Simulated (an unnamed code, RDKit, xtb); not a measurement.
# Isomers of C5H9FSi, a sample narrowed down

A sample of isomers of C5H9FSi is drawn. Aim: find which of them has the lowest free energy at 298.15 K, then its properties. The sample is small against all isomers, and the most stable one of this formula need not be in it.

The funnel: GFN2-xTB relaxations, single points with a density functional, relaxations at B3LYP/def2-SVP, harmonic vibrations (at GFN2-xTB), and a last energy at a higher level. All values are calculated.

## Step 1: Candidates

Isomers were taken from a list of plausible structures; this is a sample, not all of them. That gives 14 candidates.

| label | SMILES | spin |
| --- | --- | --- |
| c001 | FC1=C[C@H](C[SiH3])C1 | singlet |
| c226 | FC1=CC[C@H]([SiH3])C1 | singlet |
| c239 | C=C[SiH2]/C(C)=C\F | singlet |
| c245 | C/C(=C\F)[SiH]1CC1 | singlet |
| c251 | F[C@@H]1C=C([SiH3])CC1 | singlet |
| c383 | FCC1=C[SiH2]CC1 | singlet |
| c480 | F[SiH2]C=C1CCC1 | singlet |
| c504 | CC#C[Si@H](F)CC | singlet |
| c548 | F[C@@H]1C=C[C@@H]([SiH3])C1 | singlet |
| c549 | FCC#CCC[SiH3] | singlet |
| c662 | C/C([SiH3])=C\C=C/F | singlet |
| c727 | F[C@@H]1C=CCC[SiH2]1 | singlet |
| c789 | C=CC[C@]1(F)C[SiH2]1 | singlet |
| c872 | CCC1=C[C@H](F)[SiH2]1 | singlet |

Candidates are built by distance geometry, with a force field where one applies, in up to four conformers (letters a to d).

## Step 2: First filter: tight binding

All 27 starts are relaxed the same way. One of them, c789a (taken from a list of plausible isomers, embedded by distance geometry and MMFF94), in full:

start.xyz

```xyz
16
c789a
C     -0.397313     2.068585     0.017642
C     -0.215386     0.855494     0.578213
C      0.396977     0.534891     1.883088
C      1.599139    -0.361961     1.794876
C      1.479478    -1.838802     1.745399
F      2.660668     0.197767     1.061547
Si     2.119536    -1.151556     3.402663
H     -0.095950     2.924624     0.588846
H     -0.798917     2.191448    -0.926728
H     -0.499804     0.011435    -0.035520
H      0.643718     1.435445     2.353861
H     -0.397408     0.055128     2.504048
H      0.478265    -2.272257     1.793307
H      2.191664    -2.342694     1.134329
H      1.130243    -1.487624     4.363938
H      3.497694    -1.752364     3.501349
```

Command:

```
$ xtb start.xyz --gfn 2 --opt
```

Output, shortened:

```text
* xtb version 6.7.1
[...]
          :  # basis functions                  43          :
[...]
          :  # electrons                        40          :
[...]
          :  Hamiltonian                  GFN2-xTB          :
[...]
          :  net charge                          0          :
          :  unpaired electrons                  0          :
[...]
   *** convergence criteria satisfied after 13 iterations ***
[...]
   *** GEOMETRY OPTIMIZATION CONVERGED AFTER 15 ITERATIONS ***
[...]
   *** convergence criteria satisfied after 3 iterations ***
[...]
         ::                     SUMMARY                     ::
         :::::::::::::::::::::::::::::::::::::::::::::::::::::
         :: total energy             -21.667630844856 Eh    ::
         :: gradient norm              0.000728079321 Eh/a0 ::
         :: HOMO-LUMO gap              3.638462181551 eV    ::
         ::.................................................::
         :: SCC energy               -21.941500108462 Eh    ::
         :: -> isotropic ES            0.030608384315 Eh    ::
         :: -> anisotropic ES          0.002235260019 Eh    ::
         :: -> anisotropic XC          0.007425467707 Eh    ::
         :: -> dispersion             -0.010577544174 Eh    ::
         :: repulsion energy           0.273869263606 Eh    ::
         :: add. restraining           0.000000000000 Eh    ::
         :: total charge              -0.000000000000 e     ::
         :::::::::::::::::::::::::::::::::::::::::::::::::::::
[...]
        20        2.0000           -0.3543406              -9.6421 (HOMO)
        21                         -0.2206295              -6.0036 (LUMO)
[...]
     #   Z          covCN         q      C6AA      α(0)
     1   6          2.837    -0.090    30.259     9.015
     2   6          2.888    -0.021    28.529     8.757
     3   6          3.809    -0.062    21.675     6.627
     4   6          3.612     0.071    19.880     6.437
     5   6          3.703    -0.168    23.940     6.996
     6   9          0.786    -0.277    12.057     4.102
     7  14          3.599     0.407   100.450    19.251
     8   1          0.926     0.038     2.479     2.462
     9   1          0.926     0.036     2.509     2.477
    10   1          0.925     0.034     2.532     2.488
    11   1          0.924     0.045     2.386     2.415
    12   1          0.924     0.034     2.530     2.488
    13   1          0.925     0.032     2.553     2.499
    14   1          0.925     0.044     2.402     2.423
[...]
     #   Z sym  total        # sym  WBO       # sym  WBO       # sym  WBO
 ---------------------------------------------------------------------------
     1   6      3.983 --     2      1.977     9      0.977     8      0.975
     2   6      3.990 --     1      1.977     3      1.016    10      0.966
     3   6      3.998 --     2      1.016     4      0.992    11      0.971
                            12      0.963
     4   6      3.832 --     5      0.993     3      0.992     6      0.921
                             7      0.824
     5   6      3.954 --     4      0.993    14      0.979    13      0.979
                             7      0.892
     6   9      1.006 --     4      0.921
     7  14      3.529 --     5      0.892    16      0.873    15      0.870
                             4      0.824
     8   1      0.998 --     1      0.975
     9   1      0.998 --     1      0.977
[...]
molecular dipole:
                 x           y           z       tot (Debye)
 q only:       -0.317      -0.649       0.998
   full:       -0.402      -0.632       0.846       2.872
molecular quadrupole (traceless):
[...]
          | TOTAL ENERGY              -21.667630844856 Eh   |
          | GRADIENT NORM               0.000728079321 Eh/α |
          | HOMO-LUMO GAP               3.638462181551 eV   |
           -------------------------------------------------
[...]
```

## Step 3: The minima found

27 of the 27 relaxations converged; 1 ended on a minimum already found. 26 distinct structures remain, the lowest 22 here:

```csv
label,start,SMILES after,spin,energy (kcal/mol)
c480a,drawn,F[SiH2]C=C1CCC1,singlet,0.0
c480b,drawn,F[SiH2]C=C1CCC1,singlet,0.3
c504a,drawn,CC#C[Si@H](F)CC,singlet,19.0
c251b,drawn,F[C@@H]1C=C([SiH3])CC1,singlet,26.4
c251a,drawn,F[C@@H]1C=C([SiH3])CC1,singlet,26.5
c226a,drawn,FC1=CC[C@H]([SiH3])C1,singlet,27.8
c226b,drawn,FC1=CC[C@H]([SiH3])C1,singlet,27.9
c548b,drawn,F[C@@H]1C=C[C@@H]([SiH3])C1,singlet,28.4
c383a,drawn,FCC1=C[SiH2]CC1,singlet,35.5
c383b,drawn,FCC1=C[SiH2]CC1,singlet,35.8
c727a,drawn,F[C@@H]1C=CCC[SiH2]1,singlet,36.6
c727b,drawn,F[C@@H]1C=CCC[SiH2]1,singlet,37.7
c001a,drawn,FC1=C[C@H](C[SiH3])C1,singlet,49.1
c001b,drawn,FC1=C[C@H](C[SiH3])C1,singlet,49.2
c001c,drawn,FC1=C[C@H](C[SiH3])C1,singlet,49.5
c662a,drawn,C/C([SiH3])=C\C=C/F,singlet,50.8
c872a,drawn,CCC1=C[C@H](F)[SiH2]1,singlet,53.4
c549a,drawn,FCC#CCC[SiH3],singlet,59.8
c549b,drawn,FCC#CCC[SiH3],singlet,59.9
c239a,drawn,C=C[SiH2]/C(C)=C\F,singlet,63.1
c239b,drawn,C=C[SiH2]/C(C)=C\F,singlet,63.4
c789a,drawn,C=CC[C@]1(F)C[SiH2]1,singlet,71.2
```

## Step 4: Screening with a density functional

A choice of the minima (the low ones first, few conformers of a pattern, up to a cap) and the lowest that fell apart get a single point at r2SCAN-D4/def2-SVP on the tight-binding geometry, and one at HF/STO-3G for comparison. The lowest singlets are also tried as triplets at the same geometry (label ending in t). The first, c480a:

input.yaml

```yaml
crystal:
  periodic: [false, false, false]
  atoms:
    - {symbol: C, position_ang: [0.338325, -0.937731, 1.155881]}
    - {symbol: C, position_ang: [-0.740731, -0.578911, 0.477305]}
    - {symbol: C, position_ang: [-2.187075, -0.994953, 0.507951]}
    - {symbol: C, position_ang: [-2.471838, 0.029218, -0.606510]}
    - {symbol: C, position_ang: [-0.980992, 0.418444, -0.621056]}
    - {symbol: F, position_ang: [2.986584, -0.894186, 2.019817]}
    - {symbol: Si, position_ang: [2.047308, -0.225736, 0.889836]}
    - {symbol: H, position_ang: [2.657816, -0.620818, -0.374135]}
    - {symbol: H, position_ang: [2.135071, 1.208111, 1.139301]}
    - {symbol: H, position_ang: [0.227324, -1.700226, 1.918933]}
    - {symbol: H, position_ang: [-2.359528, -2.035176, 0.232157]}
    - {symbol: H, position_ang: [-2.692003, -0.804018, 1.454921]}
    - {symbol: H, position_ang: [-2.831847, -0.406442, -1.535902]}
    - {symbol: H, position_ang: [-3.141152, 0.834408, -0.312285]}
    - {symbol: H, position_ang: [-0.767016, 1.450815, -0.345767]}
    - {symbol: H, position_ang: [-0.455583, 0.196286, -1.549559]}
basis:
  gaussian:
    orbitals: def2-SVP
hamiltonian:
  xc: {name: r2SCAN}
  dispersion: d4
scf:
  lower_state_search: off
```

Command:

```
$ dft run input.yaml --threads 4 --pin off --max-ram 7830MiB --events-out events.jsonl --progress --plain --runs-dir runs
```

Output, shortened:

```text
Warning: RAYON_NUM_THREADS=4 ignored (pool sized by the plan → 4); use --threads N
Functional definition: r2SCAN
  name "r2SCAN"
[...]
1656 factors; their error is unknown
[...]
mean field -15912.74942413 eV, -584.7827552879 hartree, gradient 2.2e-6 eV, S^2 0.000000; 0 other end points of the search recorded, 0 dependent functions left out
reference -15912.74943610 eV, -584.7827557277 hartree; 31, 31 occupied and 116, 116 virtual orbitals, 1656 factors
Total energy: -15912.84683922 eV, -584.7863352264 hartree
Checks for a lower state left out: stability, starts, cluster_reference, orbital_swaps, neighbouring_geometries, increment
```

Run time: 1.8 s. Hardware: 4 threads of Arm Neoverse V2, shared host; peak memory 0.2 GiB.

Relative energies in kcal/mol, each column from its lowest structure that stays in one piece:

```csv
label,SMILES,spin,GFN2-xTB,HF/STO-3G,r2SCAN-D4/def2-SVP
c504a,CC#C[Si@H](F)CC,singlet,19.0,6.3,0.0
c480b,F[SiH2]C=C1CCC1,singlet,0.3,9.3,7.6
c480a,F[SiH2]C=C1CCC1,singlet,0.0,9.4,8.9
c251b,F[C@@H]1C=C([SiH3])CC1,singlet,26.4,0.2,28.5
c251a,F[C@@H]1C=C([SiH3])CC1,singlet,26.5,0.3,28.7
c226a,FC1=CC[C@H]([SiH3])C1,singlet,27.8,0.0,30.4
c226b,FC1=CC[C@H]([SiH3])C1,singlet,27.9,1.5,30.9
c548b,F[C@@H]1C=C[C@@H]([SiH3])C1,singlet,28.4,5.9,31.0
c480bt,F[SiH2]C=C1CCC1,triplet,–,–,95.8
c504at,CC#C[Si@H](F)CC,triplet,–,–,115.1
```

## Step 5: Third filter: density-functional geometries

3 candidates are relaxed at B3LYP/def2-SVP (chosen among the lowest in one piece, one conformer a pattern). The first, c504a:

input.yaml

```yaml
crystal:
  periodic: [false, false, false]
  atoms:
    - symbol: C
      position_ang: [2.249678, 0.364515, -1.337722]
    - symbol: C
      position_ang: [1.359965, 0.097417, -0.232002]
    - symbol: C
      position_ang: [0.618752, -0.123652, 0.692526]
    - symbol: C
      position_ang: [-1.983039, 0.744400, 2.096886]
    - symbol: C
      position_ang: [-2.818809, 0.661123, 0.821335]
    - symbol: F
      position_ang: [-1.110507, -1.951008, 1.896319]
    - symbol: Si
      position_ang: [-0.513381, -0.461159, 2.105160]
    - symbol: H
      position_ang: [1.742277, 0.164062, -2.281056]
    - symbol: H
      position_ang: [3.130803, -0.273207, -1.267739]
    - symbol: H
      position_ang: [2.564462, 1.407688, -1.318499]
    - symbol: H
      position_ang: [0.189441, -0.528356, 3.380407]
    - symbol: H
      position_ang: [-2.626972, 0.538627, 2.954952]
    - symbol: H
      position_ang: [-1.623169, 1.767136, 2.221776]
    - symbol: H
      position_ang: [-3.208393, -0.345487, 0.685530]
    - symbol: H
      position_ang: [-2.215889, 0.912028, -0.049417]
    - symbol: H
      position_ang: [-3.661456, 1.350173, 0.864723]
basis:
  gaussian: {orbitals: def2-SVP}
hamiltonian: {xc: {name: B3LYP}}
scf: {lower_state_search: off}
relax: {f_tol: 0.006}
```

Command:

```
$ dft run input.yaml --threads 4 --pin off --max-ram 7830MiB --events-out events.jsonl --progress --plain --runs-dir runs
```

Output, shortened:

```text
Warning: RAYON_NUM_THREADS=4 ignored (pool sized by the plan → 4); use --threads N
[...]
Functional definition: B3LYP
  name "B3LYP"
[...]
1625 factors; integrals over basis functions are off by at most 4.5e-4 eV
[...]
mean field -15919.09712279 eV, -585.0160289110 hartree, gradient 6.5e-6 eV, S^2 0.000000; 0 other end points of the search recorded, 0 dependent functions left out
[...]
reference -15919.09743187 eV, -585.0160402693 hartree; 31, 31 occupied and 116, 116 virtual orbitals, 1625 factors
relax step   1: F+E_penalty+E_count = -15919.09712279 eV  Δ(F+E_penalty+E_count) = +0.000e0 eV  max|allowed force component| = 1.531e0 eV/Å  Δτ_max = 0.0000 Å  (16 SCF iters, accepted)
[...]
relax step   7: F+E_penalty+E_count = -15919.18541413 eV  Δ(F+E_penalty+E_count) = -2.929e-5 eV  max|allowed force component| = 8.425e-3 eV/Å  Δτ_max = 0.0079 Å  (14 SCF iters, accepted)
[...]
Atom 7 at     1.799644     0.137981    -2.305210 Å, force     0.000046    -0.000247    -0.000122 eV/Å
Atom 8 at     3.187246    -0.252125    -1.257001 Å, force     0.000243     0.000097    -0.000172 eV/Å
Atom 9 at     2.578287     1.420087    -1.344067 Å, force    -0.000188     0.000079    -0.000117 eV/Å
Atom 10 at     0.210423    -0.428114     3.371636 Å, force     0.000288    -0.001121    -0.000086 eV/Å
Atom 11 at    -2.594078     0.484741     2.984417 Å, force     0.000302    -0.000063    -0.000868 eV/Å
Atom 12 at    -1.581445     1.729402     2.255161 Å, force    -0.000470    -0.000532     0.000682 eV/Å
Atom 13 at    -3.287973    -0.323437     0.663939 Å, force     0.000266    -0.000347     0.000089 eV/Å
Atom 14 at    -2.272324     0.931937    -0.074419 Å, force     0.000716    -0.000102     0.000433 eV/Å
Atom 15 at    -3.694207     1.392572     0.889064 Å, force    -0.000745     0.000030    -0.000742 eV/Å
Dipole moment:     0.198917     0.426401    -0.267360 e Å
Checks for a lower state left out: stability, starts, cluster_reference, orbital_swaps, neighbouring_geometries, increment
```

Wall time 16 s (4 threads of Arm Neoverse V2, shared host); peak memory 0.38 GiB.

Energy change by step (eV): 0.0000, -0.0795, -0.0874, -0.0880, -0.0881, -0.0883, -0.0883, -0.0883.

After the run. Bond lengths: C1–C2 1.456 Å, C2–C3 1.220 Å, C4–C5 1.536 Å, C3–Si7 1.827 Å, C4–Si7 1.875 Å, F6–Si7 1.636 Å, C1–H8 1.102 Å, C1–H9 1.102 Å, C1–H10 1.103 Å, Si7–H11 1.487 Å, C4–H12 1.105 Å, C4–H13 1.106 Å, C5–H14 1.102 Å, C5–H15 1.102 Å, C5–H16 1.102 Å. Some angles: C1–C2–C3 179.7°, C2–C3–Si7 179.3°, C5–C4–Si7 115.0°, C3–Si7–C4 111.8°, C3–Si7–F6 108.1°, C4–Si7–F6 108.3°, C2–C1–H8 111.1°, C2–C1–H9 111.1°, C2–C1–H10 111.0°, C4–C5–H14 111.2°.

## Step 6: Ranking at B3LYP/def2-SVP

| label | spin | r2SCAN-D4/def2-SVP (kcal/mol) | B3LYP/def2-SVP, relaxed (kcal/mol) | time |
| --- | --- | --- | --- | --- |
| c504a | singlet | 0.0 | 0.0 | 16 s |
| c480b | singlet | 7.6 | 9.0 | 35 s |
| c251b | singlet | 28.5 | 31.8 | 24 s |

c504a: Bond lengths: C1–C2 1.456 Å, C2–C3 1.220 Å, C4–C5 1.536 Å, C3–Si7 1.827 Å, C4–Si7 1.875 Å, F6–Si7 1.636 Å, C1–H8 1.102 Å, C1–H9 1.102 Å, C1–H10 1.103 Å, Si7–H11 1.487 Å, C4–H12 1.105 Å, C4–H13 1.106 Å, C5–H14 1.102 Å, C5–H15 1.102 Å, C5–H16 1.102 Å. Some angles: C1–C2–C3 179.7°, C2–C3–Si7 179.3°, C5–C4–Si7 115.0°, C3–Si7–C4 111.8°, C3–Si7–F6 108.1°, C4–Si7–F6 108.3°, C2–C1–H8 111.1°, C2–C1–H9 111.1°, C2–C1–H10 111.0°, C4–C5–H14 111.2°.

c480b: Bond lengths: C1–C2 1.341 Å, C2–C3 1.524 Å, C3–C4 1.558 Å, C2–C5 1.525 Å, C4–C5 1.557 Å, C1–Si7 1.854 Å, F6–Si7 1.637 Å, Si7–H8 1.491 Å, Si7–H9 1.491 Å, C1–H10 1.100 Å, C3–H11 1.103 Å, C3–H12 1.103 Å, C4–H13 1.100 Å, C4–H14 1.100 Å, C5–H15 1.102 Å, C5–H16 1.102 Å. Some angles: C1–C2–C3 133.2°, C1–C2–C5 134.6°, C3–C2–C5 92.2°, C2–C1–Si7 125.1°, C2–C3–C4 89.1°, C3–C4–C5 89.7°, C2–C5–C4 89.1°, C1–Si7–F6 108.8°, C2–C1–H10 117.2°, Si7–C1–H10 117.7°.

c251b: Bond lengths: C1–C2 1.508 Å, C2–C3 1.346 Å, C3–C4 1.525 Å, C1–C5 1.536 Å, C4–C5 1.546 Å, C1–F6 1.390 Å, C3–Si7 1.877 Å, C1–H8 1.108 Å, C2–H9 1.094 Å, Si7–H10 1.491 Å, Si7–H11 1.494 Å, Si7–H12 1.494 Å, C4–H13 1.106 Å, C4–H14 1.103 Å, C5–H15 1.102 Å, C5–H16 1.100 Å. Some angles: C1–C2–C3 112.5°, C2–C1–C5 103.5°, C2–C1–F6 112.2°, C5–C1–F6 111.7°, C2–C3–C4 110.1°, C2–C3–Si7 125.3°, C4–C3–Si7 124.5°, C3–C4–C5 103.8°, C1–C5–C4 105.2°, C1–C2–H9 121.4°.

## Step 7: Vibrations and thermal terms

The lowest few in one piece go on as finalists. In this search the thermal terms come from GFN2-xTB at its own nearest minimum. The first, c504a:

start.xyz

```xyz
16
c504a
C      2.273994     0.360422    -1.335212
C      1.363762     0.087136    -0.231842
C      0.604441    -0.145552     0.694752
C     -1.987482     0.714249     2.089283
C     -2.857723     0.678040     0.824014
F     -1.114044    -1.992426     1.922889
Si    -0.534758    -0.470613     2.085777
H      1.799644     0.137981    -2.305210
H      3.187246    -0.252125    -1.257001
H      2.578287     1.420087    -1.344067
H      0.210423    -0.428114     3.371636
H     -2.594078     0.484741     2.984417
H     -1.581445     1.729402     2.255161
H     -3.287973    -0.323437     0.663939
H     -2.272324     0.931937    -0.074419
H     -3.694207     1.392572     0.889064
```

Command:

```
$ xtb start.xyz --gfn 2 --ohess tight
```

Output, shortened:

```text
* xtb version 6.7.1
[...]
          :  # basis functions                  43          :
[...]
          :  # electrons                        40          :
[...]
          :  Hamiltonian                  GFN2-xTB          :
[...]
          :  net charge                          0          :
          :  unpaired electrons                  0          :
[...]
   *** convergence criteria satisfied after 13 iterations ***
[...]
   *** GEOMETRY OPTIMIZATION CONVERGED AFTER 18 ITERATIONS ***
[...]
   *** convergence criteria satisfied after 3 iterations ***
[...]
         ::                     SUMMARY                     ::
         :::::::::::::::::::::::::::::::::::::::::::::::::::::
         :: total energy             -21.750901406570 Eh    ::
         :: gradient norm              0.000177592152 Eh/a0 ::
         :: HOMO-LUMO gap              5.043050201060 eV    ::
         ::.................................................::
         :: SCC energy               -22.081516497566 Eh    ::
         :: -> isotropic ES            0.031710497165 Eh    ::
         :: -> anisotropic ES          0.001756095711 Eh    ::
         :: -> anisotropic XC          0.011329846916 Eh    ::
         :: -> dispersion             -0.009566307123 Eh    ::
         :: repulsion energy           0.330615090996 Eh    ::
         :: add. restraining           0.000000000000 Eh    ::
         :: total charge              -0.000000000000 e     ::
         :::::::::::::::::::::::::::::::::::::::::::::::::::::
[...]
        20        2.0000           -0.3920393             -10.6679 (HOMO)
        21                         -0.2067107              -5.6249 (LUMO)
[...]
molecular dipole:
                 x           y           z       tot (Debye)
 q only:        0.702       0.580      -0.319
   full:        0.488       0.804      -0.362       2.562
molecular quadrupole (traceless):
[...]
          | TOTAL ENERGY              -21.750901406570 Eh   |
          | TOTAL ENTHALPY            -21.616974159735 Eh   |
          | TOTAL FREE ENERGY         -21.665237019119 Eh   |
          | GRADIENT NORM               0.000177623070 Eh/α |
[...]
```

## Step 8: Zero-point energy and free-energy terms

As xtb prints them, at 298.15 K, with its own treatment of low modes:

```csv
label,SMILES,spin,lowest mode (cm⁻¹),zero-point (kcal/mol),G − E (kcal/mol)
c504a,CC#C[Si@H](F)CC,singlet,4,76.9,53.8
c480b,F[SiH2]C=C1CCC1,singlet,20,77.0,55.8
c251b,F[C@@H]1C=C([SiH3])CC1,singlet,66,75.6,54.7
```

## Step 9: The final energy

Single points at CCSD(T)/def2-SVP + MP2/def2-TZVPP - MP2/def2-SVP on the refined geometries decide the order.

c504a, CCSD(T)/def2-SVP:

input.yaml

```yaml
basis:
  gaussian:
    orbitals: def2-SVP
crystal:
  periodic: [false, false, false]
  atoms:
    - {symbol: C, position_ang: [2.273994, 0.360422, -1.335212]}
    - {symbol: C, position_ang: [1.363762, 0.087136, -0.231842]}
    - {symbol: C, position_ang: [0.604441, -0.145552, 0.694752]}
    - {symbol: C, position_ang: [-1.987482, 0.714249, 2.089283]}
    - {symbol: C, position_ang: [-2.857723, 0.678040, 0.824014]}
    - {symbol: F, position_ang: [-1.114044, -1.992426, 1.922889]}
    - {symbol: Si, position_ang: [-0.534758, -0.470613, 2.085777]}
    - {symbol: H, position_ang: [1.799644, 0.137981, -2.305210]}
    - {symbol: H, position_ang: [3.187246, -0.252125, -1.257001]}
    - {symbol: H, position_ang: [2.578287, 1.420087, -1.344067]}
    - {symbol: H, position_ang: [0.210423, -0.428114, 3.371636]}
    - {symbol: H, position_ang: [-2.594078, 0.484741, 2.984417]}
    - {symbol: H, position_ang: [-1.581445, 1.729402, 2.255161]}
    - {symbol: H, position_ang: [-3.287973, -0.323437, 0.663939]}
    - {symbol: H, position_ang: [-2.272324, 0.931937, -0.074419]}
    - {symbol: H, position_ang: [-3.694207, 1.392572, 0.889064]}
correlation:
  method: ccsd_t
  frozen_orbitals: {H: 0, C: 1, Si: 5, F: 1}
```

Command:

```
$ dft run input.yaml --threads 4 --pin off --max-ram 7830MiB --events-out events.jsonl --progress --plain --runs-dir runs
```

Output, shortened:

```text
Warning: RAYON_NUM_THREADS=4 ignored (pool sized by the plan → 4); use --threads N
Functional definition: HF
  name "HF"
[...]
1494 factors; integrals over basis functions are off by at most 1.2e-3 eV
[...]
mean field -15855.30014020 eV, -582.6715330439 hartree, gradient 8.5e-7 eV, S^2 0.000000; 0 other end points of the search recorded, 0 dependent functions left out
11 core orbitals not correlated: weight in the atoms' cores, before any rotation towards them, 1.000 or more for the frozen orbitals, at most 0.000 for the correlated occupied ones
reference -15855.30014020 eV, -582.6715330439 hartree; 20, 20 occupied and 116, 116 virtual orbitals, 1494 factors
second order -26.04700552 eV of doubles, -0.00000000 eV of singles
cycle   1  -26.91415456 eV  change   -8.7e-1 eV  update   1.2e-1
[...]
cycle   9  -27.81209977 eV  change   -1.3e-5 eV  update   2.0e-5
perturbative correction -0.87025775 eV, -0.0319813824 hartree
Total energy: -15883.98249772 eV, -583.7255902410 hartree
```

It took 29 s on 4 threads of Arm Neoverse V2, shared host; peak memory 1.3 GiB.

[end of part 1 of 2]
